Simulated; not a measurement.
**AlGa2H (triplet): trial inputs and their diagnosis at a displaced geometry (v1)**

2 inputs are run for AlGa2H (triplet) as typed; the log has to tell whether the result can be used and what must change.

Method: the settings change from run to run; program: unnamed code, Gaussian basis.

31 further runs of the same task are left out: 2 for a known fault of the program, 17 that didn't finish, 12 set aside as unsound or not needed.

### 1 The system

The geometry is a PBE0/def2-TZVP stationary point (not a proven minimum) with its atoms shifted at random (size 0.040 Å). No spin-orbit coupling is included. The filled d shell of Ga may be among the frozen orbitals whatever the setting's name suggests; the logs give the count.

4 atoms, charge 0, spin multiplicity 3.

Atoms are counted from 1 here; the program's logs count them from 0.

Bond lengths: Ga1–Al2 2.574 Å, Al2–Ga3 2.629 Å, Al2–H4 1.807 Å. Angles: Ga1–Al2–Ga3 72.4°, Ga1–Al2–H4 52.4°, Ga3–Al2–H4 50.9°.

Coordinates:

```xyz
4
charge 0, multiplicity 3
Ga   -0.0236    0.3211    1.5333
Al   -0.0426   -1.7564    0.0132
Ga    0.0236    0.3643   -1.5384
H     1.1407   -0.3907    0.0004
```

### 2 Try 1

Input file in.yaml:

```yaml
crystal:
  periodic: [false, false, false]
  atoms:
    - {symbol: Ga, position_ang: [-0.023560, 0.321095, 1.533317]}
    - {symbol: Al, position_ang: [-0.042639, -1.756433, 0.013178]}
    - {symbol: Ga, position_ang: [0.023571, 0.364262, -1.538422]}
    - {symbol: H, position_ang: [1.140658, -0.390750, 0.000367]}
basis:
  gaussian: {orbitals: cc-pVDZ}
magnetization: {spin_polarized: false, initial_magnetization: 2}
correlation: {method: ccsdtqp, electrons: outside_noble_gas}
```

The run is started by

```
> dft run in.yaml --threads 1 --pin off --events-out ev --progress --plain --max-ram 2393MiB
```

What it wrote:

```text
Error: YAML parse error: error: line 11 column 23: unknown variant `ccsdtqp`, expected one of mp2, rpa, ccsd, ccsd_t, bccd, bccd_t, ccsdt, ccsdt_q, ccsdt_q_b, ccsdtq, fci, sc_nevpt2, fic_nevpt4_sd, fic_mrcisd_q, fic_mrcisd_q_relaxed
  --> <input>:11:23
   |
 9 |   gaussian: {orbitals: cc-pVDZ}
10 | magnetization: {spin_polarized: false, initial_magnetization: 2}
11 | correlation: {method: ccsdtqp, electrons: outside_noble_gas}
   |                       ^ unknown variant `ccsdtqp`, expected one of mp2, rpa, ccsd, ccsd_t, bccd, bccd_t, ccsdt, ccsdt_q, ccsdt_q_b, ccsdtq, fci, sc_nevpt2, fic_nevpt4_sd, fic_mrcisd_q, fic_mrcisd_q_relaxed
```

Wall time 0.03 s (1 thread of Arm Neoverse V2, shared host).

Diagnosis: The run was refused. The method's name isn't one that the program knows. Cure: name one from the list in the message.

### 3 Try 2

Input file in.yaml:

```yaml
crystal:
  periodic: [false, false, false]
  atoms:
    - {symbol: Ga, position_ang: [-0.023560, 0.321095, 1.533317]}
    - {symbol: Al, position_ang: [-0.042639, -1.756433, 0.013178]}
    - {symbol: Ga, position_ang: [0.023571, 0.364262, -1.538422]}
    - {symbol: H, position_ang: [1.140658, -0.390750, 0.000367]}
basis:
  gaussian: {orbitals: cc-pVDZ}
magnetization: {spin_polarized: false, initial_magnetization: 2}
correlation: {method: fic_mrcisd_q, electrons: outside_noble_gas, active_space: {window: {electrons: 4, orbitals: 4}, places: [1, 2]}}
accuracy: high
```

Same command.

What it wrote:

```text
Error: invalid value for `correlation.active_space`: name one of window, places and ras
```

Run time: 0.03 s. Hardware: 1 thread of Arm Neoverse V2, shared host.

**Diagnosis.** The run was refused. The active space is defined twice. To mend it, keep one definition.

### 4 How the runs ended

```
try                  level    ended                                               cause    time
  1      'ccsdtqp'/cc-pVDZ  refused  the method's name isn't one that the program knows  0.03 s
  2  MRCISD+Q(4,4)/cc-pVDZ  refused                   the active space is defined twice  0.03 s
```

2 refused.
